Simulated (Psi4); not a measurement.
# GeSe (Germanium monoselenide): wB97M-V/def2-SVP (density fitting with cc-pvqz-jkfit, sweep point 5)

What is the vertical ionisation energy of GeSe (Germanium monoselenide) at wB97M-V/def2-SVP (density fitting with cc-pvqz-jkfit, sweep point 5)? 

The calculation is run with Psi4 1.11.

4 further runs of the same task are left out: 2 for a known fault of the program, 2 set aside as unsound or not needed.

### Step 1. The structure to begin with

GeSe: 2 atoms, total charge 0, spin state singlet. SMILES: `[Ge-]#[Se+]`. The bond length is the measured one.

Bond lengths: Ge1–Se2 2.135 Å.

### Step 2. A single-point energy at wB97M-V/def2-SVP (density fitting with cc-pvqz-jkfit, sweep point 5)

Contents of run.py:

```python
import psi4

psi4.set_memory(1600000000)
psi4.set_num_threads(1)
psi4.set_output_file('psi4.out', False)

geom = psi4.geometry("""
0 1
Ge     0.000000     0.000000     0.000000
Se     0.000000     0.000000     2.134629
symmetry c1
""")

psi4.set_options({
    'basis': 'def2-SVP',
    'puream': True,
    'scf_type': 'df',
    'dft_radial_points': 99,
    'dft_spherical_points': 590,
    'df_basis_scf': 'cc-pvqz-jkfit',
})

result, w = psi4.energy("WB97M-V", return_wfn=True)
print(f'WB97M-V energy: {result:.10f} Eh')
for k, v in sorted(psi4.core.scalar_variables().items()):
    print(f'{k:45s} {v:18.10f}')
```

Run with:

```bash
python run.py
```

psi4.out:

```text
[...]
  Running in c1 symmetry.
[...]
  Nuclear repulsion =  269.716566770600423
[...]
  Multiplicity = 1
[...]
  Nalpha       = 33
  Nbeta        = 33
[...]
    Number of basis functions: 64
[...]
   @DF-RKS iter   1: -4476.30156842491488   -4.85472e+00   4.32344e-02 DIIS/ADIIS
[...]
   @DF-RKS iter   9: -4477.79705469973942   -4.46526e-08   9.49429e-07 DIIS
[...]
    Orbital Energies [Eh]
    ---------------------
    Doubly Occupied:
       1A   -454.456288     2A   -399.333229     3A    -58.335592
       4A    -52.278912     5A    -52.278912     6A    -52.278728
       7A    -50.082774     8A    -44.501781     9A    -44.501781
      10A    -44.499446    11A     -7.990887    12A     -6.429378
      13A     -5.893272    14A     -5.892329    15A     -5.892329
      16A     -4.567930    17A     -4.567930    18A     -4.560639
      19A     -2.215147    20A     -2.213993    21A     -2.213993
      22A     -2.213061    23A     -2.213061    24A     -1.361594
      25A     -1.361592    26A     -1.356999    27A     -1.356335
      28A     -1.356335    29A     -0.799149    30A     -0.554471
      31A     -0.355697    32A     -0.350069    33A     -0.350069
[...]
  @DF-RKS Final Energy: -4477.79705469973942
   => Energetics <=
    Nuclear Repulsion Energy =            269.7165667706004228
    One-Electron Energy =               -6776.0630921622823735
    Two-Electron Energy =                2160.9318631794722023
    DFT Exchange-Correlation Energy =    -132.6588454802081571
    Empirical Dispersion Energy =           0.0000000000000000
    VV10 Nonlocal Energy =                  0.2764529926793448
    Total Energy =                      -4477.7970546997394194
[...]
 Multipole Moments:
 ------------------------------------------------------------------------------------
     Multipole            Electronic (a.u.)      Nuclear  (a.u.)        Total (a.u.)
 ------------------------------------------------------------------------------------
 L = 1.  Multiply by 2.5417464519 to convert [e a0] to [Debye]
 Dipole X            :          0.0000000            0.0000000            0.0000000
 Dipole Y            :         -0.0000000            0.0000000           -0.0000000
 Dipole Z            :          0.4260581           -1.1539755           -0.7279174
 Magnitude           :                                                    0.7279174
[...]
```

On the terminal:

```text
WB97M-V energy: -4477.7970546997 Eh
CURRENT ENERGY                                  -4477.7970546997
CURRENT REFERENCE ENERGY                        -4477.7970546997
DD SOLVATION ENERGY                                 0.0000000000
DFT FUNCTIONAL TOTAL ENERGY                     -4477.7970546997
DFT TOTAL ENERGY                                -4477.7970546997
DFT VV10 ENERGY                                     0.2764529927
DFT XC ENERGY                                    -132.6588454802
GRID ELECTRONS ALPHA                               32.9999992594
GRID ELECTRONS BETA                                32.9999992594
GRID ELECTRONS TOTAL                               65.9999985188
NUCLEAR REPULSION ENERGY                          269.7165667706
ONE-ELECTRON ENERGY                             -6776.0630921623
PCM POLARIZATION ENERGY                             0.0000000000
PE ENERGY                                           0.0000000000
SCF ITERATION ENERGY                            -4477.7970546997
SCF ITERATIONS                                      9.0000000000
SCF TOTAL ENERGY                                -4477.7970546997
TWO-ELECTRON ENERGY                              2160.9318631795
XC GRID RADIAL POINTS                              99.0000000000
XC GRID SPHERICAL POINTS                          590.0000000000
XC GRID TOTAL POINTS                           105506.0000000000
```

It took 14 s on 1 thread of AMD EPYC 7R43 (Zen 3), shared host; peak memory 0.62 GiB.

### Step 3. The doublet cation at the same level

Contents of run.py:

```python
import psi4

psi4.set_memory(1600000000)
psi4.set_num_threads(1)
psi4.core.set_output_file('output.dat', False)

molecule = psi4.geometry("""
1 2
Ge     0.000000     0.000000     0.000000
Se     0.000000     0.000000     2.134629
symmetry c1
""")

psi4.set_options({
    'reference': 'uks',
    'puream': True,
    'scf_type': 'df',
    'dft_radial_points': 99,
    'dft_spherical_points': 590,
    'df_basis_scf': 'cc-pvqz-jkfit',
    'maxiter': 150,
})

e_tot = psi4.energy('wb97m-v/def2-SVP')
print('E =', round(e_tot, 9))
```

Run with:

```bash
python run.py
```

output.dat:

```text
[...]
  Running in c1 symmetry.
[...]
  Nuclear repulsion =  269.716566770600423
[...]
  Multiplicity = 2
[...]
  Nalpha       = 33
  Nbeta        = 32
[...]
    Number of basis functions: 64
[...]
   @DF-UKS iter   1: -4476.06086758640140   -4.61402e+00   4.24959e-02 DIIS/ADIIS
[...]
   @DF-UKS iter  11: -4477.44123495726308   -6.91571e-08   4.52669e-07 DIIS
[...]
   @S^2 Observed:                7.529340710E-01
[...]
    Orbital Energies [Eh]
    ---------------------
    Alpha Occupied:
       1A   -454.747275     2A   -399.599716     3A    -58.626105
       4A    -52.573234     5A    -52.568464     6A    -52.568195
       7A    -50.348832     8A    -44.768468     9A    -44.767297
      10A    -44.765298    11A     -8.282753    12A     -6.696247
      13A     -6.194022    14A     -6.181549    15A     -6.178609
      16A     -4.836812    17A     -4.832896    18A     -4.826811
      19A     -2.513346    20A     -2.510838    21A     -2.508177
      22A     -2.499418    23A     -2.498993    24A     -1.629028
      25A     -1.628495    26A     -1.624630    27A     -1.622974
      28A     -1.621193    29A     -1.095406    30A     -0.817563
      31A     -0.649833    32A     -0.616838    33A     -0.607875
[...]
  @DF-UKS Final Energy: -4477.44123495726308
   => Energetics <=
    Nuclear Repulsion Energy =            269.7165667706004228
    One-Electron Energy =               -6757.7843296149985690
    Two-Electron Energy =                2142.9048463781082319
    DFT Exchange-Correlation Energy =    -132.5527050110404161
    Empirical Dispersion Energy =           0.0000000000000000
    VV10 Nonlocal Energy =                  0.2743865200677290
    Total Energy =                      -4477.4412349572630774
[...]
 Multipole Moments:
 ------------------------------------------------------------------------------------
     Multipole            Electronic (a.u.)      Nuclear  (a.u.)        Total (a.u.)
 ------------------------------------------------------------------------------------
 L = 1.  Multiply by 2.5417464519 to convert [e a0] to [Debye]
 Dipole X            :          0.0000003            0.0000000            0.0000003
 Dipole Y            :          0.0000003            0.0000000            0.0000003
 Dipole Z            :          0.4237749           -1.1539755           -0.7302005
 Magnitude           :                                                    0.7302005
[...]
```

The script printed:

```text
E = -4477.441234957
```

Wall time 28 s (1 thread of AMD EPYC 7R43 (Zen 3), shared host); peak memory 0.62 GiB.

### Step 4. Summary of results

At wB97M-V/def2-SVP (density fitting with cc-pvqz-jkfit, sweep point 5):

| quantity | value |
| --- | --- |
| singlet GeSe: total energy | -4477.79705 Eh |
| singlet GeSe: dipole moment | 1.85 D |
| singlet GeSe: HOMO energy | -9.53 eV |
| singlet GeSe: LUMO energy | -0.44 eV |
| singlet GeSe: HOMO–LUMO gap | 9.09 eV |
| doublet cation: total energy | -4477.44123 Eh |
| doublet cation: HOMO energy (highest over α and β) | -16.36 eV |
| doublet cation: LUMO energy (lowest over α and β) | -9.89 eV |
| doublet cation: ⟨S²⟩ | 0.753 |
| vertical ionisation energy (to the doublet cation) | 9.682 eV |

Removing an electron at fixed nuclei costs 9.68 eV (934 kJ/mol). The negative HOMO energy of the first species, 9.53 eV, lies 0.16 eV below that difference.
